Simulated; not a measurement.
# Sc3AlP: one candidate of a structure search

Where does this trial cell of Sc3AlP go when cell and atoms are let free?

Method: DFT PBE, scalar-relativistic, plane waves, PAW.

## 1. The starting structure

Symmetry: Pm-3m, No. 221, cubic system. The conventional cell has a = 4.520 Å, b = 4.520 Å, c = 4.520 Å, α = 90.00°, β = 90.00°, γ = 90.00°. Around Sc (site symmetry 4/mmm) lie 2 P at 2.26 Å. Al (site symmetry m-3m) is surrounded by 12 Sc at 3.20 Å. Around P (site symmetry m-3m) lie 6 Sc at 2.26 Å.

As a file:

```xyz
5
Lattice="4.5196 0.0000 0.0000 0.0000 4.5196 0.0000 0.0000 0.0000 4.5196" Properties=species:S:1:pos:R:3 pbc="T T T"
Sc    0.0000    2.2598    2.2598
Sc    2.2598    0.0000    2.2598
Sc    2.2598    2.2598    0.0000
Al    0.0000    0.0000    0.0000
P     2.2598    2.2598    2.2598
```

A structure generator made this guess: random cell by space group and Wyckoff sites (Pm-3m, No. 221). Lengths come from tabulated atomic sizes and are only a guess.

## 2. A first look at the guess

input.yaml reads:

```yaml
crystal:
  lattice:
    - [4.51960145, 0.0, 0.0]
    - [0.0, 4.51960145, 0.0]
    - [0.0, 0.0, 4.51960145]
  atoms:
    - { symbol: Sc, position: [0.0, 0.5, 0.5] }
    - { symbol: Sc, position: [0.5, 0.0, 0.5] }
    - { symbol: Sc, position: [0.5, 0.5, 0.0] }
    - { symbol: Al, position: [0.0, 0.0, 0.0] }
    - { symbol: P, position: [0.5, 0.5, 0.5] }
basis:
  ecutwfc: 420
kpoints:
  mp_grid: { grid: [4, 4, 4] }
hamiltonian:
  xc: pbe
scf:
  occupations: { method: gaussian, width: 0.1 }
  lower_state_search: "off"
output:
  forces: true
  stress: true
  eigenvalues: true
```

On the command line:

```
$ dft run input.yaml --threads 1 --pin off --max-ram 2560MiB --backend cpu --events-out ev --progress --plain --runs-dir out
```

The log of the run, cut to the lines that bear on the results:

```text
Warning: RAYON_NUM_THREADS=1 ignored (pool sized by the plan → 1); use --threads N
[...]
Pseudopotentials: kind: paw
Pseudopotential: Sc, paw, valence charge 11, recommended cutoff 420 eV (normal), Sc.paw
Pseudopotential: Al, paw, valence charge 3, recommended cutoff 420 eV (normal), Al.paw
Pseudopotential: P, paw, valence charge 5, recommended cutoff 420 eV (normal), P.paw
Functional definition: PBE
[...]
Crystal: 5 atoms, lattice volume = 92.321 Å³
Basis set: ecut = 420 eV, 1839 PW (Γ), exchange–correlation on 64×64×64 points (8 copies of the dense FFT grid, shifted against one another)
Bands: 26, of which v1, the nominal top of the filled ones, is band 21 counted from 1 (20 counted from 0)
Symmetry: 48 space group operations
Space group: Pm-3m (ITA 221), of the structure as read, at distance tolerance 4.5e-5 Å
k-points: 10 of 64
[...]
SCF iter   1: F=—  HF=-7702.319319 eV  |F-HF|=—  |Δ(HF+E_count)|=         —  Δρ=3.74e-3  dr2=2.78e-2  ethr=1.77e-3  ⟨swp⟩=5.9  Hψ=1192  notcnv=0
[...]
SCF iter   6: F=-7702.311702 eV  HF=-7702.311702 eV  |F-HF|=2.76e-9  |Δ(HF+E_count)|=   6.71e-9  Δρ=4.49e-6  dr2=1.68e-8  ethr=2.44e-10  ⟨swp⟩=9.4  Hψ=1140  notcnv=0
[...]
SCF converged after 6 iterations
Free energy (F): -7702.311702 eV
[...]
E sigma→0 (E₀):  -7702.303843 eV
Entropy (-TS):   -0.015718 eV (-3.144 meV/atom)
Fermi energy:    10.318511 eV
[...]
--- Forces (eV/Å), atoms counted from 1 ---
  atom   1  Sc     0.00000000    -0.00000000    -0.00000000
  atom   2  Sc     0.00000000    -0.00000000     0.00000000
  atom   3  Sc     0.00000000    -0.00000000    -0.00000000
  atom   4  Al    -0.00000000     0.00000000     0.00000000
  atom   5  P      0.00000000     0.00000000     0.00000000
[...]
--- Stress (GPa, compression-positive) ---
       24.309828       0.000000       0.000000
       -0.000000      24.309828      -0.000000
        0.000000       0.000000      24.309828
  P = ⅓ Tr σ = 24.3098 GPa (243.098 kbar)
--- Band table (eV; the first three rows and the last of 10) ---
  k-point 0: bands = ["-38.4586", "-38.3655", "-38.3655", "-17.4301", "-17.4301", "-17.4301", "-17.0389", "-17.0389", "-17.0389", "-16.9811", "-16.9811", "-16.9811", "-1.4669", "4.6016", "8.4180", "8.4180", "8.4180", "9.4347", "9.4347", "9.4347", "9.8477", "9.8477", "12.5381", "12.5381", [...]
[...]
```

Run time: 2.1 s. Hardware: 1 thread of Intel Xeon Platinum 8259CL at 2.50GHz (Skylake/Cascade Lake), shared host; peak memory 0.41 GiB.

The probe gives pressure 24.3 GPa, largest force 0.00 eV/Å, gap on this mesh none (metal). A cheap, loose relaxation comes first.

## 3. A loose first relaxation

input.yaml, as its differences from that of step 2:

```diff
@@ -24 +24,6 @@
   eigenvalues: true
+relax:
+  adjacent_minimum: "off"
+  f_tol: 0.04
+  max_steps: 70
+  cell: { stress_tol: 0.4 }
```

On the command line:

```
$ dft run input.yaml --threads 1 --pin off --max-ram 2560MiB --backend cpu --events-out ev --progress --plain --runs-dir out
```

The log of the run:

```text
Warning: RAYON_NUM_THREADS=1 ignored (pool sized by the plan → 1); use --threads N
Engine: dft, x86_64-unknown-linux-gnu
Pseudopotentials: kind: paw
Pseudopotential: Sc, paw, valence charge 11, recommended cutoff 420 eV (normal), Sc.paw
Pseudopotential: Al, paw, valence charge 3, recommended cutoff 420 eV (normal), Al.paw
Pseudopotential: P, paw, valence charge 5, recommended cutoff 420 eV (normal), P.paw
Functional definition: PBE
  parameter kappa = 0.804
  parameter beta = 0.06672455060314922
  exchange = pbe_x(kappa = kappa, mu = beta*pi^2/3)
  correlation = pbe_c(beta = beta)
Crystal: 5 atoms, lattice volume = 92.321 Å³
Basis set: ecut = 420 eV, 1839 PW (Γ), exchange–correlation on 64×64×64 points (8 copies of the dense FFT grid, shifted against one another)
Bands: 26, of which v1, the nominal top of the filled ones, is band 21 counted from 1 (20 counted from 0)
Symmetry: 48 space group operations
Space group: Pm-3m (ITA 221), of the structure as read, at distance tolerance 4.5e-5 Å
k-points: 10 of 64
Non-local potential: Sc, projectors of the file, l = 0: 3, l = 1: 2, l = 2: 3, l = 3: 1
Non-local potential: Al, projectors of the file, l = 0: 2, l = 1: 2, l = 2: 1
Non-local potential: P, projectors of the file, l = 0: 2, l = 1: 2, l = 2: 2
PAW form: soft (Blöchl's): semilocal exchange-correlation on the pseudo side does not see the compensation charge
PAW one-centre angular grid: Sc, 590 points (default); XC on 64 Gauss nodes
PAW one-centre angular grid: Al, 110 points (default); XC on 64 Gauss nodes
PAW one-centre angular grid: P, 110 points (default); XC on 64 Gauss nodes
Initial density: superposition of atomic densities (neutral atoms: chi_scale 0, normalization atom), corrected by the library's trained network
Initial wavefunctions: pseudopotential atomic-orbital guess
Functional: x = pbe(κ = 0.804, μ = 0.2195149727645171), c = pbe(β = 0.06672455060314922)
SCF iter   1: F=—  HF=-7702.319319 eV  |F-HF|=—  |Δ(HF+E_count)|=         —  Δρ=3.74e-3  dr2=2.78e-2  ethr=1.77e-3  ⟨swp⟩=5.9  Hψ=1192  notcnv=0
preconditioner: auto → Kerker (q_TF=auto, 2.383 Å⁻¹)  [metal: Δε(μ)=0.061 eV  Ē_g=5.110 eV  σ=0.100 eV  W_gap=0.33  n_scr=18 (ndim 8)  ℏωp=15.9 eV  f_vac=0.000  D(μ)=2.93/eV (n_scr^D=18)]
SCF iter   2: F=—  HF=-7702.313017 eV  |F-HF|=—  |Δ(HF+E_count)|=   6.30e-3  Δρ=1.62e-3  dr2=5.57e-3  ethr=6.78e-5  ⟨swp⟩=2.0  Hψ=394  notcnv=0  defer=1
SCF iter   3: F=—  HF=-7702.311856 eV  |F-HF|=—  |Δ(HF+E_count)|=   1.16e-3  Δρ=4.43e-4  dr2=2.90e-4  ethr=1.36e-5  ⟨swp⟩=2.0  Hψ=321  notcnv=0  defer=1
SCF iter   4: F=—  HF=-7702.311813 eV  |F-HF|=—  |Δ(HF+E_count)|=   4.26e-5  Δρ=1.02e-4  dr2=7.35e-6  ethr=7.07e-7  ⟨swp⟩=2.1  Hψ=326  notcnv=0  defer=1
SCF iter   5: F=—  HF=-7702.311702 eV  |F-HF|=—  |Δ(HF+E_count)|=   1.11e-4  Δρ=2.09e-5  dr2=4.40e-7  ethr=1.79e-8  ⟨swp⟩=3.4  Hψ=545  notcnv=0  defer=1
SCF iter   6: F=-7702.311702 eV  HF=-7702.311702 eV  |F-HF|=2.76e-9  |Δ(HF+E_count)|=   6.71e-9  Δρ=4.49e-6  dr2=1.68e-8  ethr=2.44e-10  ⟨swp⟩=9.4  Hψ=1140  notcnv=0
SCF 1 converged in 6 iterations: F = -7702.311702 eV  dr2 = 1.68e-8
relax step   1: F+E_penalty+E_count = -7702.31170216 eV  Δ(F+E_penalty+E_count) = +0.000e0 eV  max|allowed force component| = 4.160e-29 eV/Å  Δτ_max = 0.0000 Å  P = +24.310 GPa  Ω = 92.321 Å³  (6 SCF iters, dr2 threshold 1.00e-7 eV, accepted)
Crystal: 5 atoms, lattice volume = 106.542 Å³
Basis set: ecut = 420 eV, 2103 PW (Γ), exchange–correlation on 64×64×64 points (8 copies of the dense FFT grid, shifted against one another)
Initial density: handed on by an earlier stage of this run
Initial wavefunctions: those handed on with the density
iter 1 solved again at ethr=9.01e-4 eV; its pass at ethr=3.10e-3 eV (dr2=3.69e-1 eV) is discarded
SCF iter   1: F=—  HF=-7703.686211 eV  |F-HF|=—  |Δ(HF+E_count)|=         —  Δρ=9.38e-3  dr2=3.72e-1  ethr=9.01e-4  ⟨swp⟩=1.2  Hψ=1484  notcnv=0
preconditioner: auto → Resta (q_TF=auto, 2.327 Å⁻¹)  ε∞=10.8  [insulator: Δε(μ)=0.232 eV  Ē_g=4.744 eV  σ=0.100 eV  W_gap=0.74  n_scr=26 (ndim 8)  ℏωp=14.8 eV  f_vac=0.000  D(μ)=1.76/eV (n_scr^D=6)  ε∞_Penn≈10.8]
SCF iter   2: F=—  HF=-7703.604562 eV  |F-HF|=—  |Δ(HF+E_count)|=   8.16e-2  Δρ=4.45e-3  dr2=8.74e-2  ethr=9.01e-4  ⟨swp⟩=2.1  Hψ=374  notcnv=0
SCF iter   3: F=—  HF=-7703.581094 eV  |F-HF|=—  |Δ(HF+E_count)|=   2.35e-2  Δρ=1.00e-3  dr2=9.09e-4  ethr=2.13e-4  ⟨swp⟩=2.0  Hψ=426  notcnv=0
SCF iter   4: F=—  HF=-7703.580971 eV  |F-HF|=—  |Δ(HF+E_count)|=   1.24e-4  Δρ=2.47e-4  dr2=9.02e-5  ethr=2.22e-6  ⟨swp⟩=2.1  Hψ=376  notcnv=0
SCF iter   5: F=—  HF=-7703.580938 eV  |F-HF|=—  |Δ(HF+E_count)|=   3.28e-5  Δρ=7.20e-5  dr2=8.60e-6  ethr=2.20e-7  ⟨swp⟩=2.5  Hψ=400  notcnv=0
SCF iter   6: F=-7703.580937 eV  HF=-7703.580937 eV  |F-HF|=2.88e-7  |Δ(HF+E_count)|=   7.17e-7  Δρ=1.90e-5  dr2=4.98e-7  ethr=1.22e-9  ⟨swp⟩=7.4  Hψ=1332  notcnv=0
SCF 2 converged in 6 iterations: F = -7703.580937 eV  dr2 = 4.98e-7
relax step   2: F+E_penalty+E_count = -7703.58093669 eV  Δ(F+E_penalty+E_count) = -1.269e0 eV  max|allowed force component| = 9.190e-30 eV/Å  Δτ_max = 0.0000 Å  P = +6.252 GPa  Ω = 106.542 Å³  energy of the carried Pulay correction = -3.472e-3 eV  (6 SCF iters, dr2 threshold 5.00e-7 eV, accepted)
Crystal: 5 atoms, lattice volume = 112.533 Å³
Basis set: ecut = 420 eV, 2205 PW (Γ), exchange–correlation on 64×64×64 points (8 copies of the dense FFT grid, shifted against one another)
iter 1 solved again at ethr=1.06e-4 eV; its pass at ethr=3.10e-3 eV (dr2=4.33e-2 eV) is discarded
SCF iter   1: F=—  HF=-7703.731094 eV  |F-HF|=—  |Δ(HF+E_count)|=         —  Δρ=3.07e-3  dr2=4.37e-2  ethr=1.06e-4  ⟨swp⟩=1.2  Hψ=1460  notcnv=0
preconditioner: auto → Resta (q_TF=auto, 2.306 Å⁻¹)  ε∞=10.5  [insulator: Δε(μ)=0.127 eV  Ē_g=4.672 eV  σ=0.100 eV  W_gap=0.60  n_scr=26 (ndim 8)  ℏωp=14.4 eV  f_vac=0.000  D(μ)=2.38/eV (n_scr^D=18)  ε∞_Penn≈10.5]
SCF iter   2: F=—  HF=-7703.721647 eV  |F-HF|=—  |Δ(HF+E_count)|=   9.45e-3  Δρ=1.39e-3  dr2=9.37e-3  ethr=1.06e-4  ⟨swp⟩=2.0  Hψ=313  notcnv=0
preconditioner: auto → Kerker (q_TF=auto, 2.306 Å⁻¹)  [metal: Δε(μ)=0.098 eV  Ē_g=4.686 eV  σ=0.100 eV  W_gap=0.49  n_scr=26 (ndim 8)  ℏωp=14.4 eV  f_vac=0.000  D(μ)=2.65/eV (n_scr^D=18)]
SCF iter   3: F=—  HF=-7703.719191 eV  |F-HF|=—  |Δ(HF+E_count)|=   2.46e-3  Δρ=3.57e-4  dr2=1.62e-4  ethr=2.28e-5  ⟨swp⟩=2.0  Hψ=346  notcnv=0
SCF iter   4: F=—  HF=-7703.719307 eV  |F-HF|=—  |Δ(HF+E_count)|=   1.16e-4  Δρ=8.18e-5  dr2=9.26e-6  ethr=3.96e-7  ⟨swp⟩=2.0  Hψ=346  notcnv=0
SCF iter   5: F=—  HF=-7703.719306 eV  |F-HF|=—  |Δ(HF+E_count)|=   1.11e-6  Δρ=2.77e-5  dr2=1.34e-6  ethr=2.26e-8  ⟨swp⟩=3.0  Hψ=497  notcnv=0
SCF iter   6: F=-7703.719306 eV  HF=-7703.719306 eV  |F-HF|=4.20e-8  |Δ(HF+E_count)|=   1.23e-7  Δρ=7.43e-6  dr2=1.15e-7  ethr=1.22e-9  ⟨swp⟩=7.7  Hψ=1136  notcnv=0
SCF 3 converged in 6 iterations: F = -7703.719306 eV  dr2 = 1.15e-7
relax step   3: F+E_penalty+E_count = -7703.71930588 eV  Δ(F+E_penalty+E_count) = -1.384e-1 eV  max|allowed force component| = 6.377e-30 eV/Å  Δτ_max = 0.0000 Å  P = +1.426 GPa  Ω = 112.533 Å³  energy of the carried Pulay correction = -4.792e-3 eV  (6 SCF iters, dr2 threshold 5.00e-7 eV, accepted)
Crystal: 5 atoms, lattice volume = 114.434 Å³
iter 1 solved again at ethr=9.38e-6 eV; its pass at ethr=3.10e-3 eV (dr2=3.85e-3 eV) is discarded
SCF iter   1: F=—  HF=-7703.728852 eV  |F-HF|=—  |Δ(HF+E_count)|=         —  Δρ=8.83e-4  dr2=3.72e-3  ethr=9.38e-6  ⟨swp⟩=1.7  Hψ=1513  notcnv=0
preconditioner: auto → Kerker (q_TF=auto, 2.299 Å⁻¹)  [metal: Δε(μ)=0.091 eV  Ē_g=4.653 eV  σ=0.100 eV  W_gap=0.47  n_scr=26 (ndim 8)  ℏωp=14.3 eV  f_vac=0.000  D(μ)=2.72/eV (n_scr^D=18)]
SCF iter   2: F=—  HF=-7703.728170 eV  |F-HF|=—  |Δ(HF+E_count)|=   6.82e-4  Δρ=4.79e-4  dr2=1.20e-3  ethr=9.08e-6  ⟨swp⟩=2.0  Hψ=287  notcnv=0
SCF iter   3: F=—  HF=-7703.727848 eV  |F-HF|=—  |Δ(HF+E_count)|=   3.21e-4  Δρ=1.13e-4  dr2=2.47e-5  ethr=2.93e-6  ⟨swp⟩=2.0  Hψ=344  notcnv=0
SCF iter   4: F=—  HF=-7703.728067 eV  |F-HF|=—  |Δ(HF+E_count)|=   2.19e-4  Δρ=4.35e-5  dr2=2.39e-6  ethr=6.03e-8  ⟨swp⟩=2.5  Hψ=469  notcnv=0
SCF iter   5: F=-7703.728067 eV  HF=-7703.728067 eV  |F-HF|=2.53e-8  |Δ(HF+E_count)|=   4.61e-7  Δρ=1.17e-5  dr2=2.06e-7  ethr=1.22e-9  ⟨swp⟩=7.7  Hψ=1146  notcnv=0
SCF 4 converged in 5 iterations: F = -7703.728067 eV  dr2 = 2.06e-7
relax step   4: F+E_penalty+E_count = -7703.72806694 eV  Δ(F+E_penalty+E_count) = -8.761e-3 eV  max|allowed force component| = 2.881e-29 eV/Å  Δτ_max = 0.0000 Å  P = +0.135 GPa  Ω = 114.434 Å³  energy of the carried Pulay correction = -5.195e-3 eV  (5 SCF iters, dr2 threshold 5.00e-7 eV, accepted)
Basis set: ecut = 420 eV, 2205 PW (Γ), exchange–correlation on 72×72×72 points (8 copies of the dense FFT grid, shifted against one another)
Initial wavefunctions: pseudopotential atomic-orbital guess (no wavefunctions were taken with the density)
iter 1 solved again at ethr=2.30e-7 eV; its pass at ethr=3.10e-3 eV (dr2=9.41e-5 eV) is discarded
SCF iter   1: F=—  HF=-7703.736786 eV  |F-HF|=—  |Δ(HF+E_count)|=         —  Δρ=2.59e-4  dr2=1.09e-5  ethr=2.30e-7  ⟨swp⟩=3.9  Hψ=1911  notcnv=0
preconditioner: auto → Kerker (q_TF=auto, 2.299 Å⁻¹)  [metal: Δε(μ)=0.075 eV  Ē_g=4.661 eV  σ=0.100 eV  W_gap=0.40  n_scr=26 (ndim 8)  ℏωp=14.3 eV  f_vac=0.000  D(μ)=2.86/eV (n_scr^D=18)]
SCF iter   2: F=—  HF=-7703.736729 eV  |F-HF|=—  |Δ(HF+E_count)|=   5.74e-5  Δρ=1.37e-4  dr2=2.65e-6  ethr=2.66e-8  ⟨swp⟩=2.3  Hψ=359  notcnv=0
SCF iter   3: F=—  HF=-7703.736738 eV  |F-HF|=—  |Δ(HF+E_count)|=   9.58e-6  Δρ=1.55e-5  dr2=6.22e-8  ethr=6.47e-9  ⟨swp⟩=2.0  Hψ=347  notcnv=0
SCF iter   4: F=—  HF=-7703.736739 eV  |F-HF|=—  |Δ(HF+E_count)|=   1.48e-7  Δρ=1.82e-6  dr2=3.24e-9  ethr=1.52e-10  ⟨swp⟩=2.4  Hψ=418  notcnv=0
SCF iter   5: F=-7703.736739 eV  HF=-7703.736739 eV  |F-HF|=4.18e-11  |Δ(HF+E_count)|=  5.28e-10  Δρ=3.62e-7  dr2=2.41e-10  ethr=7.80e-12  ⟨swp⟩=5.7  Hψ=914  notcnv=0
SCF 5 converged in 5 iterations: F = -7703.736739 eV  dr2 = 2.41e-10
relax step   5: F+E_penalty+E_count = -7703.73673864 eV  Δ(F+E_penalty+E_count) = -8.672e-3 eV  max|allowed force component| = 8.605e-30 eV/Å  Δτ_max = 0.0000 Å  P = +0.208 GPa  Ω = 114.434 Å³  stress off target by 2.08e-1 GPa  SCF on the basis re-selected at this cell (its energy is not comparable with the rows above)  (5 SCF iters)
basis re-selected at this cell: Δ(F+E_penalty+E_count) = -8.672e-3 eV, ΔP = +0.073 GPa vs the last step (what re-selecting the basis moved, of the pressure what is left beyond the Pulay correction that the steps carried, after the strain that the cell walked since its last selection, with what the two solves' SCF thresholds leave and, on support functions, any second-order correction that the steps lacked; it is no measure of the basis error at this ecutwfc). The dense FFT grid was sized anew with the basis: this SCF ran on 36×36×36 points, the steps before it on 32×32×32, so part of this shift can come from that change (see relax.cell in the input reference). This SCF's stress stands 2.08e-1 GPa from its target on what of the cell is left free (relax.cell.stress_tol is 4.00e-1 GPa) and its largest allowed force component is 8.61e-30 eV/Å (relax.f_tol is 4.00e-2 eV/Å): within both
SCF converged after 5 iterations
Free energy (F): -7703.736739 eV
Harris-Foulkes:  -7703.736739 eV  (|F-HF|=4.18e-11)
Internal energy: -7703.722421 eV  (E = F + TS)
E sigma→0 (E₀):  -7703.729580 eV
Entropy (-TS):   -0.014317 eV (-2.863 meV/atom)
Fermi energy:    8.064515 eV
--- Per-component energies (eV) ---
  E_band       = -533.500272
  E_kinetic    = 878.728018
  E_local      = -3143.513524  (includes V_loc(G=0)·N_el)
  E_nonlocal   = 292.480960
  E_hartree    = 1138.450187
  E_xc         = -415.328628
  E_vxc        = -478.653801  (∫ρ·V_xc dr)
  E_paw        = -3903.251586  (= ΣΔE_a)
  E_vpaw       = -359.442628  (= ΣTr[D̂ρ^β])
  E_aug_tail   = 0.000030  (compensation charges beyond the density's cutoff)
  E_ewald      = -2551.287879
  E_smearing   = -0.014317  (= −TS)
  E_closure    = 0.000000  (closes the sum)
  Σ components = -7703.736739   (vs F -7703.736739, Δ=0.00e0)
--- Forces (eV/Å), atoms counted from 1 ---
  atom   1  Sc     0.00000000    -0.00000000    -0.00000000
  atom   2  Sc     0.00000000     0.00000000    -0.00000000
  atom   3  Sc     0.00000000    -0.00000000     0.00000000
  atom   4  Al     0.00000000    -0.00000000     0.00000000
  atom   5  P      0.00000000     0.00000000     0.00000000
  max |Σ_I F_I| component: 2.01e-29 eV/Å
--- Stress (GPa, compression-positive) ---
        0.207870      -0.000000       0.000000
       -0.000000       0.207870      -0.000000
        0.000000      -0.000000       0.207870
  P = ⅓ Tr σ = 0.2079 GPa (2.079 kbar)
--- Band table (eV; the first three rows and the last of 10) ---
  k-point 0: bands = ["-41.5241", "-41.4890", "-41.4890", "-20.2639", "-20.2639", "-20.2639", "-20.1416", "-20.1416", "-20.1416", "-20.0782", "-20.0782", "-20.0782", "-3.3105", "2.7746", "5.6415", "5.6415", "5.6415", "7.4378", "7.4378", "7.4378", "7.6400", "7.6400", "9.7791", "9.7791", "9.8917", "9.8917"]
  k-point 1: bands = ["-41.5196", "-41.4934", "-41.4890", "-20.2493", "-20.2493", "-20.2412", "-20.1464", "-20.1464", "-20.1427", "-20.1098", "-20.0881", "-20.0881", "-3.0818", "2.8575", "4.8430", "5.4845", "5.4845", "7.0014", "7.4152", "7.4152", "7.5617", "8.0129", "9.0936", "9.7202", "9.7202", "9.8008"]
  k-point 2: bands = ["-41.5124", "-41.5005", "-41.4890", "-20.2303", "-20.2303", "-20.1867", "-20.1733", "-20.1559", "-20.1559", "-20.1438", "-20.0978", "-20.0978", "-2.8210", "2.6889", "4.9116", "5.3497", "5.3497", "5.7239", "7.3600", "7.3600", "7.7101", "8.5830", "9.4612", "9.6527", "9.8207", "9.8940"]
  k-point 9: bands = ["-41.5004", "-41.5004", "-41.5004", "-20.3994", "-20.2283", "-20.2283", "-20.2283", "-20.0869", "-20.0869", "-20.0869", "-20.0762", "-20.0762", "-1.7659", "3.3555", "3.3555", "3.3555", "4.0432", "6.9822", "6.9822", "6.9822", "8.9058", "8.9058", "8.9058", "9.3963", "9.3963", "9.3963"]
--- Relaxed structure (4 steps of the walk, 4 accepted, 1 SCFs on fresh bases) ---
  F+E_penalty+E_count = -7703.73673864 eV   max|allowed force component| = 8.605e-30 eV/Å   (the final SCF, on the basis selected at the relaxed cell)
  cell:  # Å, volume = 114.4339 Å³
    - [4.854951427418838, 2.0503129199622446e-33, 7.703719777548943e-34]
    - [2.5638942384655077e-33, 4.854951427418838, 1.2839532962581572e-34]
    - [7.703719777548943e-34, 1.2839532962581572e-34, 4.854951427418838]
  atoms:
    - { symbol: Sc, position: [-1.5092042875650348e-35, 0.5, 0.5] }
    - { symbol: Sc, position: [0.5, 3.5510689117096998e-37, 0.5] }
    - { symbol: Sc, position: [0.5, 0.5, 7.1021378238749456e-37] }
    - { symbol: Al, position: [1.7755344559560964e-35, 4.660777947097562e-37, -2.9518260330045036e-36] }
    - { symbol: P, position: [0.5, 0.5, 0.5] }
```

Wall time 11 s (1 thread of Intel Xeon Platinum 8259CL at 2.50GHz (Skylake/Cascade Lake), shared host); peak memory 0.44 GiB.

Relaxation path:

| step | E - E(step 1) (eV/cell) | largest force component (eV/Å) | pressure (GPa) | volume (Å³) |
| --- | --- | --- | --- | --- |
| 1 | 0.0000 | 0.0000 | 24.31 | 92.32 |
| 2 | -1.2692 | 0.0000 | 6.25 | 106.54 |
| 3 | -1.4076 | 0.0000 | 1.43 | 112.53 |
| 4 | -1.4164 | 0.0000 | 0.14 | 114.43 |
| 5 | -1.4250 | 0.0000 | 0.21 | 114.43 |

Step 1 is the start. Step 5 repeats the geometry before it on a plane-wave basis chosen anew for that cell, so its energy need not be comparable with the rows above.

|  | before | after | change |
| --- | --- | --- | --- |
| a (Å) | 4.520 | 4.855 | +7.4 % |
| b (Å) | 4.520 | 4.855 | +7.4 % |
| c (Å) | 4.520 | 4.855 | +7.4 % |
| volume (Å³/atom) | 18.46 | 22.89 | +24.0 % |
| shortest distance (Å) | 2.260 | 2.427 | +7.4 % |
| space group (0.01 Å) | Pm-3m | Pm-3m | same |

The run keeps the 48 symmetry operations of the start, so it could not have lowered the symmetry.

(Continued in part 2 of 2.)
